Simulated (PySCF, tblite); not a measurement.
# C4H11AsOSi2: geometry, infrared bands and NMR shifts

Aim: predict the infrared bands and NMR shifts of C4H11AsOSi2 (`C#C[SiH2][AsH][SiH2]COC`).

Computed with tblite 0.8.0 and PySCF 2.14.0, with density-fitted response routines of our own, on a single molecule in the gas phase. Atoms count from 0, in the outputs and in this text.

## 1. The starting structure

19 atoms, charge 0, multiplicity 1; geometry from: force field or distance geometry start.

Bonds of the start (Å): C0–C1 1.21, C1–Si2 1.79, Si2–As3 2.27, As3–Si4 2.27, Si4–C5 1.86, C5–O6 1.39, O6–C7 1.39, C0–H8 1.08, Si2–H9 1.50, Si2–H10 1.47, As3–H11 1.56, Si4–H12 1.49, Si4–H13 1.50, C5–H14 1.09, C5–H15 1.11, C7–H16 1.13, C7–H17 1.09, C7–H18 1.12.

## 2. Relaxing the molecule with GFN2-xTB

The job: settings as JSON, then the geometry in Å.

```
{"job": {"kind": "relax", "xc": "GFN2-xTB", "basis": "xTB"}, "charge": 0, "multiplicity": 1}
C     -3.082700     1.079100     2.162400
C     -2.895700     0.950700     0.972700
Si    -2.565500     0.726900    -0.777100
As    -1.649600    -1.273900    -1.337000
Si     0.397100    -1.747400    -0.478200
C      1.683300    -0.413400    -0.682000
O      1.962800     0.020200     0.610300
C      2.921800     1.029400     0.680200
H     -3.252400     1.205100     3.221300
H     -3.919400     0.767600    -1.425900
H     -1.706400     1.818200    -1.265500
H     -2.626300    -2.476400    -1.162700
H      0.286500    -2.100200     0.963700
H      0.949600    -2.965000    -1.149100
H      1.355600     0.450000    -1.267400
H      2.615300    -0.886100    -1.045000
H      3.858400     0.602600     0.225100
H      3.115100     1.357400     1.706800
H      2.542800     1.864500     0.040000
```

Started as:

```
$ OMP_NUM_THREADS=1 python probes_run.py task.json out
```

The driver reads the jobs from task.json and runs them one after another.

Log:

```text
step      E/eV     max force
  0    -651.45939    2.494
  1    -651.67793    3.285
  2    -651.70296    6.357
  3    -651.95762    1.308
  4    -652.06632    0.989
  5    -652.17600    1.362
  6    -652.20926    0.669
  7    -652.23610    0.430
  8    -652.25330    0.678
  9    -652.27612    0.815
 10    -652.29182    0.483
 11    -652.30067    0.204
 12    -652.30647    0.225
 13    -652.31249    0.328
 14    -652.31845    0.237
 15    -652.32327    0.146
 16    -652.32705    0.167
 17    -652.33051    0.236
 18    -652.33321    0.167
 19    -652.33497    0.092
 20    -652.33636    0.092
 21    -652.33788    0.139
 22    -652.33973    0.138
 23    -652.34175    0.119
 24    -652.34360    0.098
 25    -652.34513    0.109
 26    -652.34642    0.102
 27    -652.34757    0.092
 28    -652.34876    0.086
 29    -652.35030    0.122
 30    -652.35239    0.174
 31    -652.35481    0.160
 32    -652.35702    0.124
 33    -652.35869    0.106
 34    -652.36008    0.109
 35    -652.36196    0.131
 36    -652.36440    0.115
 37    -652.36701    0.114
 38    -652.36945    0.136
 39    -652.37189    0.132
 40    -652.37455    0.143
 41    -652.37716    0.159
 42    -652.37922    0.118
 43    -652.38087    0.092
 44    -652.38268    0.141
 45    -652.38494    0.168
 46    -652.38747    0.179
 47    -652.38973    0.121
 48    -652.39151    0.093
 49    -652.39305    0.119
 50    -652.39471    0.145
 51    -652.39648    0.141
 52    -652.39817    0.125
 53    -652.39960    0.075
 54    -652.40051    0.075
 55    -652.40125    0.079
 56    -652.40235    0.091
 57    -652.40338    0.095
 58    -652.40444    0.075
 59    -652.40551    0.082
 60    -652.40671    0.081
 61    -652.40800    0.111
 62    -652.40906    0.080
 63    -652.40984    0.103
 64    -652.41045    0.065
 65    -652.41116    0.067
 66    -652.41189    0.100
 67    -652.41245    0.096
 68    -652.41279    0.056
 69    -652.41301    0.031
 70    -652.41318    0.036
 71    -652.41335    0.050
 72    -652.41353    0.044
 73    -652.41374    0.037
 74    -652.41395    0.035
 75    -652.41415    0.051
 76    -652.41432    0.055
 77    -652.41448    0.037
 78    -652.41461    0.025
 79    -652.41474    0.031
 80    -652.41489    0.053
 81    -652.41507    0.068
 82    -652.41528    0.067
 83    -652.41545    0.046
 84    -652.41555    0.024
 85    -652.41561    0.024
 86    -652.41569    0.038
 87    -652.41579    0.035
 88    -652.41589    0.032
 89    -652.41597    0.018
 90    -652.41602    0.019
 91    -652.41608    0.023
 92    -652.41615    0.026
 93    -652.41623    0.023
 94    -652.41629    0.017
 95    -652.41635    0.018
 96    -652.41641    0.024
 97    -652.41650    0.031
 98    -652.41658    0.024
 99    -652.41664    0.020
100    -652.41668    0.024
101    -652.41674    0.024
102    -652.41683    0.035
103    -652.41696    0.033
104    -652.41709    0.025
105    -652.41717    0.021
106    -652.41724    0.024
107    -652.41731    0.031
108    -652.41743    0.033
109    -652.41759    0.049
110    -652.41776    0.035
111    -652.41789    0.028
112    -652.41798    0.028
113    -652.41807    0.023
114    -652.41814    0.019
115    -652.41818    0.014
116    -652.41821    0.017
117    -652.41825    0.021
118    -652.41831    0.024
119    -652.41839    0.027
120    -652.41847    0.032
121    -652.41855    0.029
122    -652.41864    0.022
123    -652.41873    0.023
124    -652.41883    0.026
125    -652.41894    0.032
126    -652.41909    0.039
127    -652.41933    0.049
128    -652.41977    0.066
129    -652.42031    0.069
130    -652.42096    0.069
131    -652.42142    0.114
132    -652.42220    0.085
133    -652.42305    0.080
134    -652.42442    0.123
135    -652.42527    0.077
136    -652.42653    0.101
137    -652.42821    0.126
138    -652.42937    0.101
139    -652.43005    0.291
140    -652.43259    0.193
141    -652.43485    0.163
142    -652.43681    0.421
143    -652.44164    0.211
144    -652.44561    0.098
145    -652.44698    0.382
146    -652.45222    0.116
147    -652.45600    0.115
148    -652.45837    0.509
149    -652.46747    0.165
150    -652.47248    0.208
151    -652.47058    0.609
152    -652.48209    0.164
153    -652.48740    0.244
154    -652.49454    0.456
155    -652.50479    0.145
156    -652.51241    0.137
157    -652.51499    0.516
158    -652.52372    0.124
159    -652.52749    0.138
160    -652.52532    0.582
161    -652.53743    0.155
162    -652.54161    0.194
163    -652.54577    0.630
164    -652.55343    0.167
165    -652.55647    0.255
166    -652.55919    0.400
167    -652.56547    0.267
168    -652.56808    0.118
169    -652.57488    0.228
170    -652.57810    0.465
171    -652.58205    0.301
172    -652.58642    0.447
173    -652.59120    0.161
174    -652.59661    0.234
175    -652.60122    0.216
176    -652.60607    0.420
177    -652.61295    0.204
178    -652.61861    0.152
179    -652.62317    0.174
180    -652.62767    0.168
181    -652.62929    0.300
182    -652.62921    0.307
183    -652.63540    0.134
184    -652.63799    0.129
185    -652.64274    0.127
186    -652.64851    0.346
187    -652.65227    0.231
188    -652.65794    0.155
189    -652.66234    0.151
190    -652.66549    0.122
191    -652.66863    0.099
192    -652.67107    0.121
193    -652.67339    0.141
194    -652.67562    0.128
195    -652.67760    0.114
196    -652.67981    0.114
197    -652.68194    0.091
198    -652.68379    0.113
199    -652.68522    0.095
200    -652.68653    0.096
201    -652.68773    0.077
202    -652.68878    0.063
203    -652.68937    0.060
204    -652.68997    0.058
205    -652.69080    0.084
206    -652.69188    0.085
207    -652.69318    0.086
208    -652.69467    0.103
209    -652.69642    0.116
210    -652.69816    0.119
211    -652.69997    0.104
212    -652.70158    0.102
213    -652.70365    0.116
214    -652.70497    0.128
215    -652.70706    0.088
216    -652.70844    0.109
217    -652.70972    0.086
218    -652.71108    0.114
219    -652.71219    0.147
220    -652.71399    0.093
221    -652.71509    0.055
222    -652.71605    0.050
223    -652.71661    0.052
224    -652.71747    0.060
225    -652.71812    0.050
226    -652.71867    0.053
227    -652.71925    0.050
228    -652.71996    0.063
229    -652.72058    0.081
230    -652.72138    0.061
231    -652.72230    0.052
232    -652.72324    0.075
233    -652.72391    0.090
234    -652.72495    0.067
235    -652.72541    0.087
236    -652.72639    0.085
237    -652.72701    0.075
238    -652.72773    0.045
239    -652.72818    0.047
240    -652.72867    0.051
241    -652.72917    0.045
242    -652.72970    0.058
243    -652.73027    0.059
244    -652.73077    0.065
245    -652.73108    0.034
246    -652.73128    0.026
247    -652.73144    0.027
248    -652.73166    0.026
249    -652.73193    0.040
250    -652.73218    0.031
251    -652.73232    0.030
252    -652.73240    0.020
253    -652.73247    0.021
254    -652.73257    0.032
255    -652.73271    0.035
256    -652.73285    0.031
257    -652.73297    0.023
258    -652.73308    0.025
259    -652.73321    0.032
260    -652.73335    0.033
261    -652.73347    0.025
262    -652.73357    0.019
263    -652.73364    0.022
264    -652.73370    0.024
265    -652.73375    0.021
266    -652.73379    0.020
267    -652.73384    0.021
268    -652.73391    0.026
269    -652.73402    0.031
270    -652.73414    0.026
271    -652.73427    0.030
272    -652.73437    0.026
273    -652.73444    0.023
274    -652.73448    0.021
275    -652.73451    0.014
276    -652.73454    0.014
277    -652.73457    0.010
```

Along the way: (not every step is listed)

```
step  energy from step 0 (eV)  largest force (eV/Å)
   0                   0.0000                2.4944
   1                  -0.2185                3.2848
   2                  -0.2436                6.3567
   3                  -0.4982                1.3081
   4                  -0.6069                0.9889
   5                  -0.7166                1.3616
   6                  -0.7499                0.6685
   7                  -0.7767                0.4297
   8                  -0.7939                0.6777
  34                  -0.9007                0.1088
  60                  -0.9473                0.0812
  86                  -0.9563                0.0377
 112                  -0.9586                0.0279
 138                  -0.9700                0.1010
 164                  -1.0940                0.1674
 190                  -1.2061                0.1216
 216                  -1.2491                0.1093
 242                  -1.2703                0.0576
 268                  -1.2745                0.0265
 272                  -1.2750                0.0265
 273                  -1.2750                0.0228
 274                  -1.2751                0.0210
 275                  -1.2751                0.0140
 276                  -1.2752                0.0137
 277                  -1.2752                0.0099
```

Close pairs (by a distance rule), those that changed most:

```
   bond  before (Å)  after (Å)  change (Å)
 C1–Si2       1.795      1.858      +0.063
Si2–As3       2.271      2.333      +0.063
 Si4–C5       1.864      1.915      +0.051
As3–H11       1.559      1.515      -0.044
As3–Si4       2.270      2.305      +0.035
 C7–H16       1.125      1.097      -0.028
  C5–O6       1.391      1.418      +0.027
  C0–H8       1.080      1.053      -0.027
```

The end geometry stands in the next job.

## 3. Harmonic vibrations with GFN2-xTB

The job: settings as JSON, then the geometry in Å.

```
{"job": {"kind": "ir", "xc": "GFN2-xTB", "basis": "xTB"}, "charge": 0, "multiplicity": 1}
C     -2.058956    -0.110438     2.485297
C     -2.050398     0.385676     1.389462
Si    -1.981405     1.072941    -0.334865
As    -1.098135    -0.379179    -1.933549
Si    -0.018110    -1.863296    -0.540006
C      1.418626    -0.753979     0.070848
O      1.287502     0.440715    -0.682048
C      2.273341     1.398978    -0.406219
H     -2.080975    -0.527072     3.452364
H     -3.373659     1.441816    -0.660004
H     -1.186723     2.310356    -0.244897
H     -2.367828    -1.203035    -2.009061
H     -0.680624    -2.434477     0.645457
H      0.572399    -3.011651    -1.252811
H      2.403760    -1.200285    -0.106132
H      1.348448    -0.527982     1.141306
H      2.241286     1.700661     0.648235
H      2.067942     2.260870    -1.038818
H      3.273703     1.008630    -0.632021
```

Log:

```text
mode    cm-1     km/mol
  1     -11.2      0.06
  2      55.9      1.07
  3      58.3      0.08
  4      80.4      0.70
  5     103.2      1.38
  6     113.2      3.35
  7     128.9      1.17
  8     206.8      1.77
  9     230.0      3.48
 10     241.6      7.18
 11     255.6     15.75
 12     349.0      9.43
 13     382.1      4.82
 14     392.7     13.58
 15     407.0     64.17
 16     418.0     11.00
 17     557.7     10.78
 18     570.9     10.81
 19     618.7     89.88
 20     638.7     51.70
 21     664.6    127.25
 22     671.0    123.44
 23     679.6    177.08
 24     686.8     49.17
 25     716.7    215.92
 26     758.1    161.19
 27     784.0    285.05
 28     799.3     28.26
 29     820.3    235.39
 30     969.0     33.93
 31    1102.4     57.97
 32    1138.5      1.36
 33    1155.4      3.74
 34    1204.8     21.05
 35    1291.1      6.00
 36    1406.6      1.07
 37    1468.5      4.52
 38    1488.4      5.89
 39    1498.9      1.45
 40    1821.9    655.71
 41    2129.2    468.44
 42    2144.5    390.70
 43    2159.3    141.89
 44    2166.7    346.92
 45    2197.2     13.75
 46    2880.7     75.10
 47    2900.6     45.39
 48    2910.2     29.00
 49    2922.4     64.33
 50    3022.2     17.16
 51    3342.7      1.05
```

Which atoms move in the most intense modes:

```
cm⁻¹  km/mol                                  atoms
 680   177.1                      H11 45 %, H8 37 %
 717   215.9  H10 23 %, H11 20 %, Si2 17 %, H9 14 %
 784   285.1                      H10 46 %, H9 44 %
 820   235.4                     H12 48 %, H13 45 %
1822   655.7                               H11 99 %
2129   468.4                                H9 91 %
2144   390.7                     H13 72 %, H12 19 %
2167   346.9                     H12 73 %, H13 16 %
```

## 4. Shielding tensors: PBE0/pcSseg-1

The job, as its differences from that of step 3:

```diff
@@ -1,2 +1,2 @@
-{"job": {"kind": "ir", "xc": "GFN2-xTB", "basis": "xTB"}, "charge": 0, "multiplicity": 1}
+{"job": {"kind": "nmr", "xc": "PBE0", "basis": "pcSseg-1"}, "charge": 0, "multiplicity": 1}
 C     -2.058956    -0.110438     2.485297
```

Method: GIAO PBE0/pcSseg-1 NMR shielding, non-relativistic, gas phase.

Log:

```text
coarse grid: 73248 points
cycle   1  E = -3047.8949369856  dE = -1.497e-01  |g| = 8.901e-01  |ddm| = 4.060e+00
cycle   2  E = -3047.8265734662  dE =  6.836e-02  |g| = 9.598e-01  |ddm| = 1.439e+00
cycle   3  E = -3047.9726728608  dE = -1.461e-01  |g| = 2.632e-01  |ddm| = 1.021e+00
cycle   4  E = -3047.9842764441  dE = -1.160e-02  |g| = 7.408e-02  |ddm| = 2.075e-01
cycle   5  E = -3047.9850356587  dE = -7.592e-04  |g| = 4.304e-02  |ddm| = 8.241e-02
cycle   6  E = -3047.9854970713  dE = -4.614e-04  |g| = 6.818e-03  |ddm| = 3.120e-02
cycle   7  E = -3047.9855068346  dE = -9.763e-06  |g| = 1.528e-03  |ddm| = 8.725e-03
final grid: 152064 points
cycle   8  E = -3047.9854955352  dE =  2.879e-07  |g| = 2.055e-03  |ddm| = 5.529e-03
cycle   9  E = -3047.9854946800  dE =  8.552e-07  |g| = 2.974e-03  |ddm| = 6.452e-03
cycle  10  E = -3047.9854966570  dE = -1.977e-06  |g| = 4.223e-04  |ddm| = 3.333e-03
cycle  11  E = -3047.9854967021  dE = -4.513e-08  |g| = 1.251e-04  |ddm| = 4.228e-04
cycle  12  E = -3047.9854967057  dE = -3.644e-09  |g| = 1.741e-05  |ddm| = 9.511e-05
cycle  13  E = -3047.9854967058  dE = -5.230e-11  |g| = 3.139e-06  |ddm| = 1.604e-05
converged SCF energy = -3047.9854967058

GIAO shielding tensors (ppm)
atom      isotropic    diamagn.    paramagn.     s11        s22        s33       span
  0 C       80.464     260.625    -180.161     -0.920      1.746    240.565    241.485
  1 C      100.473     262.254    -161.781      5.382      7.506    288.530    283.148
  2 Si     417.660     879.603    -461.943    376.592    416.075    460.314     83.722
  3 As    2066.172    2880.341    -814.169   1907.255   2023.918   2267.345    360.090
  4 Si     381.205     881.092    -499.887    337.910    362.306    443.400    105.490
  5 C      128.263     251.852    -123.589     94.546    102.642    187.601     93.055
  6 O      315.312     402.582     -87.270    280.300    302.299    363.337     83.037
  7 C      122.395     243.965    -121.570     90.834     91.578    184.774     93.941
  8 H       29.559      33.293      -3.735     24.134     24.898     39.644     15.510
  9 H       26.846      26.658       0.188     22.378     24.762     33.398     11.020
 10 H       27.113      29.379      -2.266     23.770     25.062     32.508      8.738
 11 H       30.534      29.379       1.155     22.735     24.164     44.701     21.966
 12 H       26.875      30.564      -3.689     23.387     25.127     32.111      8.723
 13 H       27.004      29.347      -2.343     23.195     24.137     33.680     10.484
 14 H       28.466      31.575      -3.109     24.511     26.753     34.135      9.624
 15 H       28.495      34.047      -5.552     25.103     27.077     33.305      8.202
 16 H       28.438      30.456      -2.018     24.021     26.305     34.989     10.968
 17 H       27.818      29.745      -1.927     23.256     25.242     34.957     11.701
 18 H       28.394      28.757      -0.363     24.225     25.474     35.482     11.257
```

Wall time 57 s (1 thread of Arm Neoverse V2, shared host); peak memory 1.1 GiB.

Shifts follow as δ = σ(reference) − σ, with reference shieldings (ppm) from runs at the same level and on the same kind of geometry: 1H TMS 31.72, 13C TMS 186.9, 29Si TMS 349.2, 17O H2O 336.1, 75As AsH3 1989. The references are single molecules in the gas phase, so shifts against H2O, NH3, PH3, H3PO4 or CFCl3 are not on the usual liquid scales and can be off by tens of ppm. Shifts against hydride references such as AlH4− lie on their own scale. Atoms listed in one row are averaged.

```
        atoms                                environment  σ (ppm)  δ (ppm)
           C0                     terminal alkyne carbon     80.5    106.5
           C1                              alkyne carbon    100.5     86.5
           C7                  methyl carbon bonded to O    122.4     64.5
           C5                 sp3 CH2 bonded to O and Si    128.3     58.7
     H12, H13      hydrogen on a silicon bonded to C, As    26.94     4.78
      H9, H10      hydrogen on a silicon bonded to C, As    26.98     4.74
H16, H17, H18    hydrogen on a methyl carbon bonded to O    28.22     3.50
     H14, H15  hydrogen on an sp3 CH2 bonded to O and Si    28.48     3.24
           H8       hydrogen on a terminal alkyne carbon    29.56     2.16
          H11      hydrogen on an arsenic bonded to 2 Si    30.53     1.18
          Si4               silicon bonded to C, As, 2 H    381.2    -32.0
          Si2               silicon bonded to C, As, 2 H    417.7    -68.5
          As3                  arsenic bonded to 2 Si, H     2066      -77
           O6                               ether oxygen    315.3     20.8
```

The run also stored atomic charges by several schemes (e):

```
atoms  Mulliken    IAO  Hirshfeld  ESP fit
   C0     -0.20  -0.20      -0.09    -0.27
   C1     -0.20  -0.32      -0.15    -0.25
  Si2      0.67   0.57       0.28     0.46
  As3     -0.51  -0.10       0.00    -0.30
  Si4      0.59   0.55       0.26     0.42
   C5     -0.23  -0.32      -0.09    -0.15
   O6     -0.55  -0.39      -0.12    -0.13
   C7     -0.01  -0.20      -0.04    -0.32
```

Mayer bond orders: C0–C1 2.55, C1–Si2 0.91, Si2–As3 0.91, As3–Si4 0.95, Si4–C5 0.87, C5–O6 0.89, O6–C7 0.92.

## 5. Outcome

| quantity | value |
| --- | --- |
| strongest single infrared mode (GFN2-xTB) | 1822 cm⁻¹, 656 km/mol |
| zero-point energy (GFN2-xTB) | 79.6 kcal/mol |
| 13C shifts against TMS (PBE0/pcSseg-1) | 106.5, 86.5, 64.5, 58.7 ppm |
| 1H shifts against TMS (PBE0/pcSseg-1, means over atoms taken as alike) | 4.78, 4.74, 3.50, 3.24, 2.16, 1.18 ppm |
| 29Si shifts against TMS (PBE0/pcSseg-1) | -32.0, -68.5 ppm |
| 75As shifts against AsH3 (PBE0/pcSseg-1) | -77 ppm |
| 17O shifts against H2O (PBE0/pcSseg-1) | 20.8 ppm |

In words: The optimisation took 277 steps and gained 1.275 eV; among the close pairs (by a distance rule), C1–Si2 changed most, from 1.795 to 1.858 Å. The lowest mode is slightly imaginary (11i cm⁻¹), a soft motion within the noise of the Hessian, so the minimum is not strictly shown. The strongest single mode, at 1822 cm⁻¹, moves mainly H11. GFN2-xTB is a fitted tight-binding method: band positions and strengths are rough. Its intensities can rank the bands wrongly. At PBE0/pcSseg-1: The largest span, 360 ppm, is at As3, where the paramagnetic term is -814 ppm. Spin-orbit coupling is left out, which matters for shieldings and couplings at and beside the heavy atoms.
